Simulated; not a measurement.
**SiGe: an axial (c/a) deformation path**

Aim: for SiGe, look for other minima along an axial (c/a) path.

Computed with an electronic-structure code (DFT PBE, scalar-relativistic, plane waves, PAW, unless a step's input says otherwise).

### 1 The system as given

The structure is hexagonal, space group P6_3mc (No. 186). The conventional cell has a = 3.904 Å, b = 3.904 Å, c = 6.451 Å, α = 90.00°, β = 90.00°, γ = 120.00°. Si (site symmetry 3m) has 4 Ge at 2.40 to 2.41 Å as nearest neighbours. Ge (site symmetry 3m) has 4 Si at 2.40 to 2.41 Å as nearest neighbours.

Coordinates:

```cif
data_structure
_symmetry_space_group_name_H-M 'P6_3mc'
_symmetry_Int_Tables_number 186
_cell_length_a 3.9045
_cell_length_b 3.9045
_cell_length_c 6.4508
_cell_angle_alpha 90.000
_cell_angle_beta 90.000
_cell_angle_gamma 120.000
_cell_volume 85.17
loop_
_atom_site_label
_atom_site_type_symbol
_atom_site_symmetry_multiplicity
_atom_site_Wyckoff_symbol
_atom_site_fract_x
_atom_site_fract_y
_atom_site_fract_z
_atom_site_occupancy
Si1 Si 2 b 0.66667 0.33333 0.87461 1
Ge1 Ge 2 b 0.66667 0.33333 0.50039 1
```

It goes back to an entry of the Materials Project, which need not be the stable form.

The cell is taken as given, not relaxed at this level.

### 2 Next: an axial (c/a) deformation path

At fixed volume and fractional coordinates, lengths along (0.000, 0.000, 1.000) are scaled against those across it; ρ is that ratio over its starting value.

### 3 Point ρ = 0.850

File input.yaml:

```yaml
crystal:
  lattice:
    - [4.1218011386, 0.0, 0.0]
    - [-2.0609005693, 3.5695844954, 0.0]
    - [0.0, 0.0, 5.7883979793]
  atoms:
    - { symbol: Si, position: [0.6666666667, 0.3333333333, 0.874607] }
    - { symbol: Si, position: [0.3333333333, 0.6666666667, 0.374607] }
    - { symbol: Ge, position: [0.6666666667, 0.3333333333, 0.500392] }
    - { symbol: Ge, position: [0.3333333333, 0.6666666667, 0.000392] }
basis:
  ecutwfc: 300.0
kpoints:
  mp_grid: { grid: [12, 12, 6] }
hamiltonian:
  xc: pbe
scf:
  occupations: { method: gaussian, width: 0.05 }
output:
  forces: true
  stress: true
  eigenvalues: true
```

Run with:

```
$ dft run input.yaml --threads 1 --pin off --max-ram 2560MiB --backend cpu --events-out ev --progress --plain --runs-dir out
```

What it wrote, shortened:

```text
Warning: basis.ecutwfc = 300 eV is below the records' recommended 420 eV, and the density's cutoff is lower with it unless basis.ecutrho_ratio is high enough to keep the records' density cutoff: compare with a run at a higher cutoff
Warning: RAYON_NUM_THREADS=1 ignored (pool sized by the plan → 1); use --threads N
[...]
Pseudopotentials: kind: paw
Pseudopotential: Si, paw, valence charge 4, recommended cutoff 420 eV (normal), Si.paw
Pseudopotential: Ge, paw, valence charge 14, recommended cutoff 420 eV (normal), Ge.paw
Functional definition: PBE
[...]
Crystal: 4 atoms, lattice volume = 85.165 Å³
Basis set: ecut = 300 eV, 995 PW (Γ), exchange–correlation on 48×48×72 points (8 copies of the dense FFT grid, shifted against one another)
Bands: 22, of which v1, the nominal top of the filled ones, is band 18 counted from 1 (17 counted from 0)
Symmetry: 12 space group operations
Space group: P63mc (ITA 186), of the structure as read, at distance tolerance 4.4e-5 Å
k-points: 76 of 864 (time reversal used)
[...]
SCF iter   1: F=—  HF=-9860.017581 eV  |F-HF|=—  |Δ(HF+E_count)|=         —  Δρ=1.88e-3  dr2=2.48e-3  ethr=1.77e-3  ⟨swp⟩=5.7  Hψ=7759  notcnv=0
[...]
SCF iter   6: F=-9860.007961 eV  HF=-9860.007961 eV  |F-HF|=1.20e-8  |Δ(HF+E_count)|=   5.95e-8  Δρ=2.64e-6  dr2=6.07e-9  ethr=2.78e-10  ⟨swp⟩=5.1  Hψ=7441  notcnv=0
[...]
SCF converged after 6 iterations
Free energy (F): -9860.007961 eV
[...]
E sigma→0 (E₀):  -9860.007590 eV
Entropy (-TS):   -0.000742 eV (-0.185 meV/atom)
Fermi energy:    7.435897 eV
[...]
--- Forces (eV/Å), atoms counted from 1 ---
  atom   1  Si    -0.00000000     0.00000000     2.74651558
  atom   2  Si     0.00000000    -0.00000000     2.74651558
  atom   3  Ge     0.00000000     0.00000000    -2.74651397
  atom   4  Ge     0.00000000    -0.00000000    -2.74651397
[...]
--- Stress (GPa, compression-positive) ---
       -6.958671       0.000000       0.000000
       -0.000000      -6.958671       0.000000
        0.000000       0.000000      33.699501
  P = ⅓ Tr σ = 6.5941 GPa (65.941 kbar)
--- Band table (eV; the first three rows and the last of 76) ---
  k-point 0: bands = ["-17.0826", "-17.0721", "-17.0485", "-17.0485", "-17.0442", "-17.0442", "-17.0238", "-17.0238", "-17.0222", "-17.0222", "-5.0367", "-1.6710", "-0.1595", "5.2742", "5.2742", "6.5805", "7.2456", "7.8891", "7.8891", "8.8549", "8.8549", "9.0263"]
[...]
```

Wall time 9.6 s (1 thread of Intel Xeon at 2.70GHz, shared host); peak memory 0.4 GiB.

### 4 Point ρ = 1.200

Changes to input.yaml since step 3:

```diff
@@ -2,5 +2,5 @@
   lattice:
-    - [4.1218011386, 0.0, 0.0]
-    - [-2.0609005693, 3.5695844954, 0.0]
-    - [0.0, 0.0, 5.7883979793]
+    - [3.674229345, 0.0, 0.0]
+    - [-1.8371146725, 3.1819759521, 0.0]
+    - [0.0, 0.0, 7.284503061]
   atoms:
```

Run with:

```
$ dft run input.yaml --threads 1 --pin off --max-ram 2560MiB --backend cpu --events-out ev --progress --plain --runs-dir out
```

What it wrote, shortened:

```text
[...]
SCF converged after 6 iterations
Free energy (F): -9860.107820 eV
[...]
E sigma→0 (E₀):  -9860.107611 eV
Entropy (-TS):   -0.000418 eV (-0.104 meV/atom)
Fermi energy:    7.482118 eV
[...]
--- Forces (eV/Å), atoms counted from 1 ---
  atom   1  Si    -0.00000000     0.00000000    -1.03957839
  atom   2  Si     0.00000000    -0.00000000    -1.03957839
  atom   3  Ge    -0.00000000     0.00000000     1.03959991
  atom   4  Ge    -0.00000000    -0.00000000     1.03959991
[...]
--- Stress (GPa, compression-positive) ---
       15.071858      -0.000000      -0.000000
       -0.000000      15.071858       0.000000
       -0.000000       0.000000     -11.699652
  P = ⅓ Tr σ = 6.1480 GPa (61.480 kbar)
--- Band table (eV; the first three rows and the last of 76) ---
  k-point 0: bands = ["-17.0821", "-17.0789", "-17.0759", "-17.0759", "-17.0755", "-17.0755", "-17.0385", "-17.0385", "-17.0368", "-17.0368", "-5.0670", "-3.9223", "0.5461", "6.6630", "6.8348", "7.0878", "7.0878", "7.8799", "7.8799", "10.1033", "10.8038", "10.8038"]
[...]
```

Run time: 7.4 s. Hardware: 1 thread of Intel Xeon at 2.70GHz, shared host; peak memory 0.4 GiB.

### 5 At ρ = 0.920

Changes to input.yaml since step 4:

```diff
@@ -2,5 +2,5 @@
   lattice:
-    - [3.674229345, 0.0, 0.0]
-    - [-1.8371146725, 3.1819759521, 0.0]
-    - [0.0, 0.0, 7.284503061]
+    - [4.0144932713, 0.0, 0.0]
+    - [-2.0072466356, 3.4766531563, 0.0]
+    - [0.0, 0.0, 6.1019828729]
   atoms:
```

Run with:

```
$ dft run input.yaml --threads 1 --pin off --max-ram 2560MiB --backend cpu --events-out ev --progress --plain --runs-dir out
```

What it wrote, shortened:

```text
Warning: basis.ecutwfc = 300 eV is below the records' recommended 420 eV, and the density's cutoff is lower with it unless basis.ecutrho_ratio is high enough to keep the records' density cutoff: compare with a run at a higher cutoff
Warning: RAYON_NUM_THREADS=1 ignored (pool sized by the plan → 1); use --threads N
[...]
Pseudopotentials: kind: paw
Pseudopotential: Si, paw, valence charge 4, recommended cutoff 420 eV (normal), Si.paw
Pseudopotential: Ge, paw, valence charge 14, recommended cutoff 420 eV (normal), Ge.paw
Functional definition: PBE
[...]
Crystal: 4 atoms, lattice volume = 85.165 Å³
Basis set: ecut = 300 eV, 1001 PW (Γ), exchange–correlation on 48×48×72 points (8 copies of the dense FFT grid, shifted against one another)
Bands: 22, of which v1, the nominal top of the filled ones, is band 18 counted from 1 (17 counted from 0)
Symmetry: 12 space group operations
Space group: P63mc (ITA 186), of the structure as read, at distance tolerance 4.4e-5 Å
k-points: 76 of 864 (time reversal used)
[...]
SCF iter   1: F=—  HF=-9860.855345 eV  |F-HF|=—  |Δ(HF+E_count)|=         —  Δρ=1.44e-3  dr2=9.95e-4  ethr=1.77e-3  ⟨swp⟩=5.7  Hψ=7769  notcnv=0
[...]
SCF iter   6: F=-9860.846222 eV  HF=-9860.846222 eV  |F-HF|=6.43e-8  |Δ(HF+E_count)|=   5.74e-7  Δρ=7.00e-6  dr2=4.72e-8  ethr=2.78e-10  ⟨swp⟩=5.4  Hψ=7522  notcnv=0
[...]
SCF converged after 6 iterations
Free energy (F): -9860.846222 eV
[...]
E sigma→0 (E₀):  -9860.846160 eV
Entropy (-TS):   -0.000124 eV (-0.031 meV/atom)
Fermi energy:    7.652769 eV
[...]
--- Forces (eV/Å), atoms counted from 1 ---
  atom   1  Si    -0.00000000    -0.00000000     1.09617709
  atom   2  Si     0.00000000     0.00000000     1.09617709
  atom   3  Ge     0.00000000    -0.00000000    -1.09617583
  atom   4  Ge     0.00000000     0.00000000    -1.09617583
[...]
--- Stress (GPa, compression-positive) ---
       -3.020913      -0.000000       0.000000
       -0.000000      -3.020913       0.000000
        0.000000       0.000000      16.200626
  P = ⅓ Tr σ = 3.3863 GPa (33.863 kbar)
--- Band table (eV; the first three rows and the last of 76) ---
[... band rows left out ...]
[...]
```

Run time: 7.2 s. Hardware: 1 thread of Intel Xeon at 2.70GHz, shared host; peak memory 0.4 GiB.

### 6 Point ρ = 1.100

Changes to input.yaml since step 5:

```diff
@@ -2,5 +2,5 @@
   lattice:
-    - [4.0144932713, 0.0, 0.0]
-    - [-2.0072466356, 3.4766531563, 0.0]
-    - [0.0, 0.0, 6.1019828729]
+    - [3.7823563974, 0.0, 0.0]
+    - [-1.8911781987, 3.2756167263, 0.0]
+    - [0.0, 0.0, 6.8739687937]
   atoms:
```

Run with:

```
$ dft run input.yaml --threads 1 --pin off --max-ram 2560MiB --backend cpu --events-out ev --progress --plain --runs-dir out
```

What it wrote, shortened:

```text
Warning: basis.ecutwfc = 300 eV is below the records' recommended 420 eV, and the density's cutoff is lower with it unless basis.ecutrho_ratio is high enough to keep the records' density cutoff: compare with a run at a higher cutoff
Warning: RAYON_NUM_THREADS=1 ignored (pool sized by the plan → 1); use --threads N
[...]
Pseudopotentials: kind: paw
Pseudopotential: Si, paw, valence charge 4, recommended cutoff 420 eV (normal), Si.paw
Pseudopotential: Ge, paw, valence charge 14, recommended cutoff 420 eV (normal), Ge.paw
Functional definition: PBE
[...]
Crystal: 4 atoms, lattice volume = 85.165 Å³
Basis set: ecut = 300 eV, 1027 PW (Γ), exchange–correlation on 48×48×80 points (8 copies of the dense FFT grid, shifted against one another)
Bands: 22, of which v1, the nominal top of the filled ones, is band 18 counted from 1 (17 counted from 0)
Symmetry: 12 space group operations
Space group: P63mc (ITA 186), of the structure as read, at distance tolerance 4.4e-5 Å
k-points: 76 of 864 (time reversal used)
[...]
SCF iter   1: F=—  HF=-9860.820186 eV  |F-HF|=—  |Δ(HF+E_count)|=         —  Δρ=1.67e-3  dr2=2.57e-3  ethr=1.77e-3  ⟨swp⟩=5.6  Hψ=7733  notcnv=0
[...]
SCF iter   6: F=-9860.810908 eV  HF=-9860.810908 eV  |F-HF|=1.26e-8  |Δ(HF+E_count)|=   2.48e-6  Δρ=9.48e-6  dr2=6.26e-8  ethr=2.78e-10  ⟨swp⟩=3.7  Hψ=7732  notcnv=0
[...]
SCF converged after 6 iterations
Free energy (F): -9860.810908 eV
[...]
E sigma→0 (E₀):  -9860.810905 eV
Entropy (-TS):   -0.000007 eV (-0.002 meV/atom)
Fermi energy:    7.833666 eV
[...]
--- Forces (eV/Å), atoms counted from 1 ---
  atom   1  Si    -0.00000000    -0.00000000    -0.71638806
  atom   2  Si     0.00000000     0.00000000    -0.71638806
  atom   3  Ge     0.00000000    -0.00000000     0.71637615
  atom   4  Ge    -0.00000000     0.00000000     0.71637615
[...]
--- Stress (GPa, compression-positive) ---
        9.236021      -0.000000       0.000000
       -0.000000       9.236021      -0.000000
        0.000000      -0.000000      -8.158264
  P = ⅓ Tr σ = 3.4379 GPa (34.379 kbar)
--- Band table (eV; the first three rows and the last of 76) ---
[... band rows left out ...]
[...]
```

It took 6.6 s on 1 thread of Intel Xeon at 2.70GHz, shared host; peak memory 0.4 GiB.

### 7 At ρ = 0.960

Changes to input.yaml since step 6:

```diff
@@ -2,5 +2,5 @@
   lattice:
-    - [3.7823563974, 0.0, 0.0]
-    - [-1.8911781987, 3.2756167263, 0.0]
-    - [0.0, 0.0, 6.8739687937]
+    - [3.95794358, 0.0, 0.0]
+    - [-1.97897179, 3.427679687, 0.0]
+    - [0.0, 0.0, 6.2775944377]
   atoms:
```

Run with:

```
$ dft run input.yaml --threads 1 --pin off --max-ram 2560MiB --backend cpu --events-out ev --progress --plain --runs-dir out
```

What it wrote, shortened:

```text
[...]
SCF converged after 7 iterations
Free energy (F): -9861.056355 eV
[...]
E sigma→0 (E₀):  -9861.056314 eV
Entropy (-TS):   -0.000082 eV (-0.020 meV/atom)
Fermi energy:    7.744800 eV
[...]
--- Forces (eV/Å), atoms counted from 1 ---
  atom   1  Si     0.00000000    -0.00000000     0.45926282
  atom   2  Si     0.00000000     0.00000000     0.45926282
  atom   3  Ge    -0.00000000    -0.00000000    -0.45928345
  atom   4  Ge    -0.00000000     0.00000000    -0.45928345
[...]
--- Stress (GPa, compression-positive) ---
       -0.375475       0.000000       0.000000
       -0.000000      -0.375475       0.000000
        0.000000       0.000000       8.487299
  P = ⅓ Tr σ = 2.5788 GPa (25.788 kbar)
--- Band table (eV; the first three rows and the last of 76) ---
  k-point 0: bands = ["-17.0373", "-17.0320", "-17.0251", "-17.0251", "-17.0236", "-17.0236", "-17.0021", "-17.0021", "-16.9878", "-16.9878", "-4.9333", "-2.5075", "0.1568", "5.9180", "5.9180", "7.4224", "7.7176", "7.7176", "7.7502", "9.3515", "9.5387", "9.5387"]
[...]
```

It took 7.3 s on 1 thread of Intel Xeon at 2.70GHz, shared host; peak memory 0.4 GiB.

### 8 ρ = 1.050

Changes to input.yaml since step 7:

```diff
@@ -2,5 +2,5 @@
   lattice:
-    - [3.95794358, 0.0, 0.0]
-    - [-1.97897179, 3.427679687, 0.0]
-    - [0.0, 0.0, 6.2775944377]
+    - [3.8414652634, 0.0, 0.0]
+    - [-1.9207326317, 3.3268065059, 0.0]
+    - [0.0, 0.0, 6.6640559114]
   atoms:
```

Run with:

```
$ dft run input.yaml --threads 1 --pin off --max-ram 2560MiB --backend cpu --events-out ev --progress --plain --runs-dir out
```

What it wrote, shortened:

```text
Warning: basis.ecutwfc = 300 eV is below the records' recommended 420 eV, and the density's cutoff is lower with it unless basis.ecutrho_ratio is high enough to keep the records' density cutoff: compare with a run at a higher cutoff
Warning: RAYON_NUM_THREADS=1 ignored (pool sized by the plan → 1); use --threads N
[...]
Pseudopotentials: kind: paw
Pseudopotential: Si, paw, valence charge 4, recommended cutoff 420 eV (normal), Si.paw
Pseudopotential: Ge, paw, valence charge 14, recommended cutoff 420 eV (normal), Ge.paw
Functional definition: PBE
[...]
Crystal: 4 atoms, lattice volume = 85.165 Å³
Basis set: ecut = 300 eV, 1039 PW (Γ), exchange–correlation on 48×48×80 points (8 copies of the dense FFT grid, shifted against one another)
Bands: 22, of which v1, the nominal top of the filled ones, is band 18 counted from 1 (17 counted from 0)
Symmetry: 12 space group operations
Space group: P63mc (ITA 186), of the structure as read, at distance tolerance 4.4e-5 Å
k-points: 76 of 864 (time reversal used)
[...]
SCF iter   1: F=—  HF=-9861.043177 eV  |F-HF|=—  |Δ(HF+E_count)|=         —  Δρ=1.58e-3  dr2=1.71e-3  ethr=1.77e-3  ⟨swp⟩=5.7  Hψ=7749  notcnv=0
[...]
SCF iter   6: F=-9861.034226 eV  HF=-9861.034226 eV  |F-HF|=1.40e-8  |Δ(HF+E_count)|=   1.68e-6  Δρ=8.34e-6  dr2=5.12e-8  ethr=2.78e-10  ⟨swp⟩=3.4  Hψ=7266  notcnv=0
[...]
SCF converged after 6 iterations
Free energy (F): -9861.034226 eV
[...]
E sigma→0 (E₀):  -9861.034226 eV
Fermi energy:    7.890604 eV
[...]
--- Forces (eV/Å), atoms counted from 1 ---
  atom   1  Si    -0.00000000     0.00000000    -0.43820605
  atom   2  Si     0.00000000    -0.00000000    -0.43820605
  atom   3  Ge     0.00000000     0.00000000     0.43818522
  atom   4  Ge    -0.00000000    -0.00000000     0.43818522
[...]
--- Stress (GPa, compression-positive) ---
        5.775637       0.000000       0.000000
        0.000000       5.775637       0.000000
        0.000000       0.000000      -3.733061
  P = ⅓ Tr σ = 2.6061 GPa (26.061 kbar)
--- Band table (eV; the first three rows and the last of 76) ---
[... band rows left out ...]
[...]
```

It took 6.4 s on 1 thread of Intel Xeon at 2.70GHz, shared host; peak memory 0.4 GiB.

### 9 At ρ = 0.800

Changes to input.yaml since step 8:

```diff
@@ -2,5 +2,5 @@
   lattice:
-    - [3.8414652634, 0.0, 0.0]
-    - [-1.9207326317, 3.3268065059, 0.0]
-    - [0.0, 0.0, 6.6640559114]
+    - [4.2059426616, 0.0, 0.0]
+    - [-2.1029713308, 3.6424531918, 0.0]
+    - [0.0, 0.0, 5.5591162692]
   atoms:
```

Run with:

```
$ dft run input.yaml --threads 1 --pin off --max-ram 2560MiB --backend cpu --events-out ev --progress --plain --runs-dir out
```

What it wrote, shortened:

```text
Warning: basis.ecutwfc = 300 eV is below the records' recommended 420 eV, and the density's cutoff is lower with it unless basis.ecutrho_ratio is high enough to keep the records' density cutoff: compare with a run at a higher cutoff
Warning: RAYON_NUM_THREADS=1 ignored (pool sized by the plan → 1); use --threads N
[...]
Pseudopotentials: kind: paw
Pseudopotential: Si, paw, valence charge 4, recommended cutoff 420 eV (normal), Si.paw
Pseudopotential: Ge, paw, valence charge 14, recommended cutoff 420 eV (normal), Ge.paw
Functional definition: PBE
[...]
Crystal: 4 atoms, lattice volume = 85.165 Å³
Basis set: ecut = 300 eV, 981 PW (Γ), exchange–correlation on 48×48×64 points (8 copies of the dense FFT grid, shifted against one another)
Bands: 22, of which v1, the nominal top of the filled ones, is band 18 counted from 1 (17 counted from 0)
Symmetry: 12 space group operations
Space group: P63mc (ITA 186), of the structure as read, at distance tolerance 4.4e-5 Å
k-points: 76 of 864 (time reversal used)
[...]
SCF iter   1: F=—  HF=-9858.943396 eV  |F-HF|=—  |Δ(HF+E_count)|=         —  Δρ=2.60e-3  dr2=5.47e-3  ethr=1.77e-3  ⟨swp⟩=5.8  Hψ=7778  notcnv=0
[...]
SCF iter   6: F=-9858.932884 eV  HF=-9858.932884 eV  |F-HF|=1.28e-8  |Δ(HF+E_count)|=   3.31e-7  Δρ=4.84e-6  dr2=1.08e-8  ethr=2.78e-10  ⟨swp⟩=3.1  Hψ=7008  notcnv=0
[...]
SCF converged after 6 iterations
Free energy (F): -9858.932884 eV
[...]
E sigma→0 (E₀):  -9858.931995 eV
Entropy (-TS):   -0.001778 eV (-0.444 meV/atom)
Fermi energy:    7.339474 eV
[...]
--- Forces (eV/Å), atoms counted from 1 ---
  atom   1  Si     0.00000000     0.00000000     4.53241860
  atom   2  Si     0.00000000    -0.00000000     4.53241860
  atom   3  Ge    -0.00000000     0.00000000    -4.53243085
  atom   4  Ge    -0.00000000    -0.00000000    -4.53243085
[...]
--- Stress (GPa, compression-positive) ---
       -9.349644       0.000000       0.000000
        0.000000      -9.349644       0.000000
        0.000000       0.000000      49.917067
  P = ⅓ Tr σ = 10.4059 GPa (104.059 kbar)
--- Band table (eV; the first three rows and the last of 76) ---
[... band rows left out ...]
[...]
```

Wall time 6.6 s (1 thread of Intel Xeon at 2.70GHz, shared host); peak memory 0.4 GiB.

### 10 At ρ = 1.300

Changes to input.yaml since step 9:

```diff
@@ -2,5 +2,5 @@
   lattice:
-    - [4.2059426616, 0.0, 0.0]
-    - [-2.1029713308, 3.6424531918, 0.0]
-    - [0.0, 0.0, 5.5591162692]
+    - [3.5774938239, 0.0, 0.0]
+    - [-1.7887469119, 3.0982005334, 0.0]
+    - [0.0, 0.0, 7.6837755039]
   atoms:
```

Run with:

```
$ dft run input.yaml --threads 1 --pin off --max-ram 2560MiB --backend cpu --events-out ev --progress --plain --runs-dir out
```

What it wrote, shortened:

```text
[...]
SCF converged after 7 iterations
Free energy (F): -9859.276865 eV
[...]
E sigma→0 (E₀):  -9859.276174 eV
Entropy (-TS):   -0.001381 eV (-0.345 meV/atom)
Fermi energy:    7.396801 eV
[...]
--- Forces (eV/Å), atoms counted from 1 ---
  atom   1  Si    -0.00000000    -0.00000000    -1.21820029
  atom   2  Si     0.00000000     0.00000000    -1.21820029
  atom   3  Ge     0.00000000    -0.00000000     1.21821998
  atom   4  Ge     0.00000000     0.00000000     1.21821998
[...]
--- Stress (GPa, compression-positive) ---
       20.000825       0.000000      -0.000000
       -0.000000      20.000825       0.000000
       -0.000000       0.000000     -11.652927
  P = ⅓ Tr σ = 9.4496 GPa (94.496 kbar)
--- Band table (eV; the first three rows and the last of 76) ---
  k-point 0: bands = ["-17.1111", "-17.1110", "-17.1110", "-17.1074", "-17.1074", "-17.1013", "-17.0627", "-17.0627", "-17.0605", "-17.0605", "-5.2152", "-4.3817", "0.6114", "5.6110", "6.4723", "7.5275", "7.5275", "8.0908", "8.0908", "10.9763", "11.2577", "11.2577"]
[...]
```

It took 6.9 s on 1 thread of Intel Xeon at 2.70GHz, shared host; peak memory 0.36 GiB.

### 11 Results of the scan

The scan, with free energies counted from the undisturbed cell:

```tsv
ρ	ΔE (meV/atom)	pressure (GPa)	gap on the mesh (eV)	space group
0.800	546.6	10.4	0.00	P6_3mc
0.850	277.9	6.6	0.00	P6_3mc
0.920	68.3	3.4	0.00	P6_3mc
0.960	15.8	2.6	0.03	P6_3mc
1.000	0.0	2.3	0.45	P6_3mc
1.050	21.3	2.6	0.38	P6_3mc
1.100	77.1	3.4	0.18	P6_3mc
1.200	252.9	6.1	0.00	P6_3mc
1.300	460.7	9.4	0.00	P6_3mc
```

Where the gap reads zero, the mesh chosen for the insulator is on the coarse side.

### 12 Results

| quantity | value |
| --- | --- |
| highest point | 546.6 meV/atom at ρ = 0.800 |

In words: Cutoff, mesh or smearing here differ from converged choices, so read the numbers with care. No sampled point lies below the undisturbed cell. No further minimum shows among the sampled points. The gap on the mesh, 0.45 eV at the start, reads zero at ρ = 0.800. In some runs cutoff or mesh lie under the advised values, so their numbers carry a basis error.
